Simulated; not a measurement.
**ClF3H2W: molecular dynamics**

Purpose: to follow the molecule's vibrations and see whether its bonds hold. The start is relaxed first. Runs: 150 steps of 0.25 fs under a Langevin thermostat at 400 K; 150 steps of 0.25 fs under a Langevin thermostat at 500 K.

All numbers below are computed with an electronic-structure code (RHF/def2-SVP).

## Step 1: The structure to begin with

Bond lengths: W1–Cl2 2.390 Å, W1–H3 1.720 Å, W1–F4 1.850 Å, W1–F5 1.850 Å, W1–F6 1.850 Å, W1–H7 1.720 Å. Angles (14 of 15 angles, heavy atoms first): Cl2–W1–F4 90.0°, Cl2–W1–F5 90.0°, Cl2–W1–F6 90.0°, F4–W1–F5 90.0°, F4–W1–F6 180.0°, F5–W1–F6 90.0°, Cl2–W1–H3 90.0°, Cl2–W1–H7 180.0°, H3–W1–F4 90.0°, H3–W1–F5 180.0°, H3–W1–F6 90.0°, F4–W1–H7 90.0°, F5–W1–H7 90.0°, F6–W1–H7 90.0°.

Structure file:

```xyz
7

W     0.0000    0.0000    0.0000
Cl    0.0000    0.0000    2.3900
H     1.7200    0.0000    0.0000
F     0.0000    1.8500    0.0000
F    -1.8500    0.0000    0.0000
F     0.0000   -1.8500    0.0000
H     0.0000    0.0000   -1.7200
```

## Step 2: Preparing the start

input.yaml

```yaml
crystal:
  periodic: [false, false, false]
  atoms:
    - { symbol: W, position_ang: [0.0, 0.0, 0.0] }
    - { symbol: Cl, position_ang: [0.0, 0.0, 2.39] }
    - { symbol: H, position_ang: [1.72, 0.0, 0.0] }
    - { symbol: F, position_ang: [0.0, 1.85, 0.0] }
    - { symbol: F, position_ang: [-1.85, 0.0, 0.0] }
    - { symbol: F, position_ang: [0.0, -1.85, 0.0] }
    - { symbol: H, position_ang: [0.0, 0.0, -1.72] }
basis:
  gaussian: { orbitals: def2-SVP }
hamiltonian:
  xc: hf
relax:
  f_tol: 0.02
  max_steps: 40
```

Started as:

```bash
dft run input.yaml --threads 1 --pin off --max-ram 2048MiB --backend cpu --events-out ev --progress --plain --runs-dir out
```

The program printed, shortened:

```text
Warning: RAYON_NUM_THREADS=1 ignored (pool sized by the plan → 1); use --threads N
[...]
Functional definition: HF
[...]
1050 factors; integrals over basis functions are off by at most 1.9e-4 eV
[...]
mean field -22449.13752666 eV, -824.9905875328 hartree, gradient 2.0e-5 eV, S^2 0.000000; 0 other end points of the search recorded, 0 dependent functions left out
[...]
reference -22449.13752666 eV, -824.9905875328 hartree; 30, 30 occupied and 72, 72 virtual orbitals, 1050 factors
relax step   1: F+E_penalty+E_count = -22449.13752666 eV  Δ(F+E_penalty+E_count) = +0.000e0 eV  max|allowed force component| = 3.052e0 eV/Å  Δτ_max = 0.0000 Å  (49 SCF iters, accepted)
[...]
relax step   3: F+E_penalty+E_count = -22450.42245637 eV  Δ(F+E_penalty+E_count) = -4.415e-1 eV  max|allowed force component| = 1.807e0 eV/Å  Δτ_max = 0.1958 Å  (48 SCF iters, accepted)
[...]
relax step   5: F+E_penalty+E_count = -22450.79354716 eV  Δ(F+E_penalty+E_count) = -9.693e-2 eV  max|allowed force component| = 5.291e-1 eV/Å  Δτ_max = 0.1950 Å  (47 SCF iters, accepted)
[...]
relax step   7: F+E_penalty+E_count = -22450.83492790 eV  Δ(F+E_penalty+E_count) = -1.952e-2 eV  max|allowed force component| = 3.105e-1 eV/Å  Δτ_max = 0.0947 Å  (45 SCF iters, accepted)
[...]
relax step   9: F+E_penalty+E_count = -22450.84190299 eV  Δ(F+E_penalty+E_count) = -8.360e-4 eV  max|allowed force component| = 2.551e-1 eV/Å  Δτ_max = 0.0773 Å  (47 SCF iters, accepted)
[...]
relax step  10: F+E_penalty+E_count = -22450.84394912 eV  Δ(F+E_penalty+E_count) = -2.046e-3 eV  max|allowed force component| = 5.177e-2 eV/Å  Δτ_max = 0.0243 Å  (46 SCF iters, accepted)
[...]
relax step  11: F+E_penalty+E_count = -22450.84399175 eV  Δ(F+E_penalty+E_count) = -4.264e-5 eV  max|allowed force component| = 1.155e-2 eV/Å  Δτ_max = 0.0034 Å  (47 SCF iters, accepted)
1050 factors; integrals over basis functions are off by at most 9.2e-4 eV
[...]
mean field -22450.84399175 eV, -825.0532989683 hartree, gradient 1.8e-5 eV, S^2 0.000000; 1 other end points of the search recorded, 0 dependent functions left out
[...]
reference -22450.84399175 eV, -825.0532989683 hartree; 30, 30 occupied and 72, 72 virtual orbitals, 1050 factors
Total energy: -22450.84399175 eV, -825.0532989683 hartree
Atom 0 at    -0.183103     0.000000     0.159541 Å, force    -0.011555    -0.000000     0.008203 eV/Å
Atom 1 at     0.801561    -0.000000     2.292284 Å, force    -0.001885    -0.000000    -0.005675 eV/Å
Atom 2 at     1.439746    -0.000000    -0.147553 Å, force     0.003864     0.000000    -0.004313 eV/Å
Atom 3 at    -0.377081     1.807054     0.286374 Å, force     0.004770    -0.005362     0.003484 eV/Å
Atom 4 at    -1.808167    -0.000000    -0.813445 Å, force     0.001432     0.000000    -0.006234 eV/Å
Atom 5 at    -0.377081    -1.807054     0.286374 Å, force     0.004770     0.005362     0.003484 eV/Å
Atom 6 at     0.374124     0.000000    -1.393576 Å, force    -0.001396     0.000000     0.001051 eV/Å
Dipole moment:     0.252243    -0.000000    -0.183748 e Å
```

Run time: 25 s. Hardware: 1 thread of Arm Neoverse V2, shared host; peak memory 0.21 GiB.

Step by step:

| step | energy from step 1 (eV) | largest force component (eV/Å) |
| --- | --- | --- |
| 1 | 0.0000 | 3.0524 |
| 2 | -0.8434 | 1.2161 |
| 3 | -1.2849 | 1.8071 |
| 4 | -1.5591 | 0.7176 |
| 5 | -1.6560 | 0.5291 |
| 6 | -1.6779 | 0.2158 |
| 7 | -1.6974 | 0.3105 |
| 8 | -1.7035 | 0.1655 |
| 9 | -1.7044 | 0.2551 |
| 10 | -1.7064 | 0.0518 |
| 11 | -1.7065 | 0.0116 |

Step 1 is the start.

After: Bond lengths: W1–Cl2 2.349 Å, W1–H3 1.652 Å, W1–F4 1.822 Å, W1–F5 1.894 Å, W1–F6 1.822 Å, W1–H7 1.650 Å. Angles (14 of 15 angles, heavy atoms first): Cl2–W1–F4 88.9°, Cl2–W1–F5 145.7°, Cl2–W1–F6 88.9°, F4–W1–F5 86.8°, F4–W1–F6 165.4°, F5–W1–F6 86.8°, Cl2–W1–H3 75.9°, Cl2–W1–H7 135.5°, H3–W1–F4 96.8°, H3–W1–F5 138.4°, H3–W1–F6 96.8°, F4–W1–H7 95.8°, F5–W1–H7 78.8°, F6–W1–H7 95.8°.

## Step 3: Run 1

150 steps of 0.25 fs under a Langevin thermostat at 400 K, from the relaxed start.

input.yaml

```yaml
crystal:
  periodic: [false, false, false]
  atoms:
    - { symbol: W, position_ang: [-0.183103, 0.0, 0.159541] }
    - { symbol: Cl, position_ang: [0.801561, 0.0, 2.292284] }
    - { symbol: H, position_ang: [1.439746, 0.0, -0.147553] }
    - { symbol: F, position_ang: [-0.377081, 1.807054, 0.286374] }
    - { symbol: F, position_ang: [-1.808167, 0.0, -0.813445] }
    - { symbol: F, position_ang: [-0.377081, -1.807054, 0.286374] }
    - { symbol: H, position_ang: [0.374124, 0.0, -1.393576] }
basis:
  gaussian: { orbitals: def2-SVP }
hamiltonian:
  xc: hf
md:
  timestep: 0.25
  n_steps: 150
  ensemble: nvt_langevin
  temperature: 400.0
  initial_velocities: maxwell_boltzmann
  seed: 790802
  friction: 0.02
```

Started as:

```bash
dft run input.yaml --threads 1 --pin off --max-ram 2048MiB --backend cpu --events-out ev --progress --plain --runs-dir out
```

The program printed, shortened:

```text
Warning: RAYON_NUM_THREADS=1 ignored (pool sized by the plan → 1); use --threads N
[...]
[... 1 set-up line as earlier in the session ...]
[...]
1055 factors; integrals over basis functions are off by at most 3.8e-4 eV
[...]
mean field -22450.84406397 eV, -825.0533016223 hartree, gradient 2.2e-5 eV, S^2 0.000000; 0 other end points of the search recorded, 0 dependent functions left out
[...]
reference -22450.84406397 eV, -825.0533016223 hartree; 30, 30 occupied and 72, 72 virtual orbitals, 1055 factors
md step     0: t =     0.00 fs  T =   342.9 K  F+E_penalty+E_count = -22450.84406397 eV  E_kin = 0.310224 eV  (42 SCF iters)
[...]
md step    18: t =     4.50 fs  T =   296.7 K  F+E_penalty+E_count = -22450.77716583 eV  E_kin = 0.268436 eV  (47 SCF iters)
[...]
md step    36: t =     9.00 fs  T =   248.8 K  F+E_penalty+E_count = -22450.72911005 eV  E_kin = 0.225114 eV  (43 SCF iters)
[...]
md step    54: t =    13.50 fs  T =   257.9 K  F+E_penalty+E_count = -22450.73087952 eV  E_kin = 0.233325 eV  (47 SCF iters)
[...]
md step    72: t =    18.00 fs  T =   267.9 K  F+E_penalty+E_count = -22450.71782482 eV  E_kin = 0.242363 eV  (50 SCF iters)
md step    73: t =    18.25 fs  T =   288.6 K  F+E_penalty+E_count = -22450.71762765 eV  E_kin = 0.261093 eV  (46 SCF iters)
md step    74: t =    18.50 fs  T =   301.1 K  F+E_penalty+E_count = -22450.71810307 eV  E_kin = 0.272447 eV  (50 SCF iters)
```

## Step 4: The log goes on: dynamics from the start

Output, continued, shortened:

```text
md step    75: t =    18.75 fs  T =   280.0 K  F+E_penalty+E_count = -22450.71946258 eV  E_kin = 0.253380 eV  (50 SCF iters)
[...]
md step    94: t =    23.50 fs  T =   371.7 K  F+E_penalty+E_count = -22450.71432241 eV  E_kin = 0.336315 eV  (48 SCF iters)
[...]
md step   113: t =    28.25 fs  T =   288.0 K  F+E_penalty+E_count = -22450.68518109 eV  E_kin = 0.260583 eV  (51 SCF iters)
[...]
md step   132: t =    33.00 fs  T =   354.6 K  F+E_penalty+E_count = -22450.66553414 eV  E_kin = 0.320833 eV  (47 SCF iters)
[...]
md step   149: t =    37.25 fs  T =   463.6 K  F+E_penalty+E_count = -22450.68199915 eV  E_kin = 0.419499 eV  (48 SCF iters)
[...]
md step   150: t =    37.50 fs  T =   442.3 K  F+E_penalty+E_count = -22450.67936970 eV  E_kin = 0.400205 eV  (47 SCF iters)
Total energy: -22450.67936970 eV, -825.0472492195 hartree
Atom 0 at    -0.228056     0.004039     0.212261 Å, force     1.789477     0.960566     1.401040 eV/Å
Atom 1 at     0.824079    -0.056820     2.375899 Å, force    -0.265138     0.189579    -0.654391 eV/Å
Atom 2 at     1.351665     0.084318    -0.215485 Å, force     0.245957    -0.169530    -0.038483 eV/Å
Atom 3 at    -0.267794     1.848089     0.329301 Å, force    -0.383237    -0.873207    -0.152246 eV/Å
Atom 4 at    -1.854699    -0.169952    -0.626559 Å, force    -1.501518     0.182012    -0.588456 eV/Å
Atom 5 at    -0.180446    -1.808114     0.320980 Å, force    -0.036219    -0.299226    -0.174223 eV/Å
Atom 6 at     0.177763     0.030293    -1.395619 Å, force     0.150679     0.009806     0.206760 eV/Å
Dipole moment:    -0.001060     0.042168    -0.306522 e Å
```

Wall time 5 min (1 thread of Arm Neoverse V2, shared host); peak memory 0.2 GiB.

## Step 5: What the atoms did

The trajectory, every 11 steps (energies from step 0):

| time (fs) | T (K) | potential energy change (meV/atom) |
| --- | --- | --- |
| 0.0 | 343 | 0.0 |
| 2.8 | 313 | 5.2 |
| 5.5 | 285 | 11.4 |
| 8.2 | 275 | 14.3 |
| 11.0 | 221 | 18.2 |
| 13.8 | 241 | 16.2 |
| 16.5 | 254 | 17.3 |
| 19.2 | 312 | 17.3 |
| 22.0 | 398 | 17.0 |
| 24.8 | 341 | 20.8 |
| 27.5 | 297 | 22.5 |
| 30.2 | 320 | 24.0 |
| 33.0 | 355 | 25.5 |
| 35.8 | 397 | 22.6 |
| 37.5 | 442 | 23.5 |

time (fs), T (K) and a bar:
```
      0.0        343 #################
      1.8        315 ##############
      3.2        268 #######
      5.0        305 ############
      6.5        273 ########
      8.2        275 ########
      9.8        230 ###
     11.5        211 
     13.0        264 #######
     14.8        247 #####
     16.2        227 ##
     18.0        268 #######
     19.5        315 #############
     21.2        391 #######################
     22.8        389 #######################
     24.5        349 ##################
     26.0        300 ############
     27.8        303 ############
     29.2        316 ##############
     31.0        369 #####################
     32.5        320 ##############
     34.2        363 ####################
     35.8        397 ########################
     37.5        442 ##############################
```

[end of part 1 of 2]
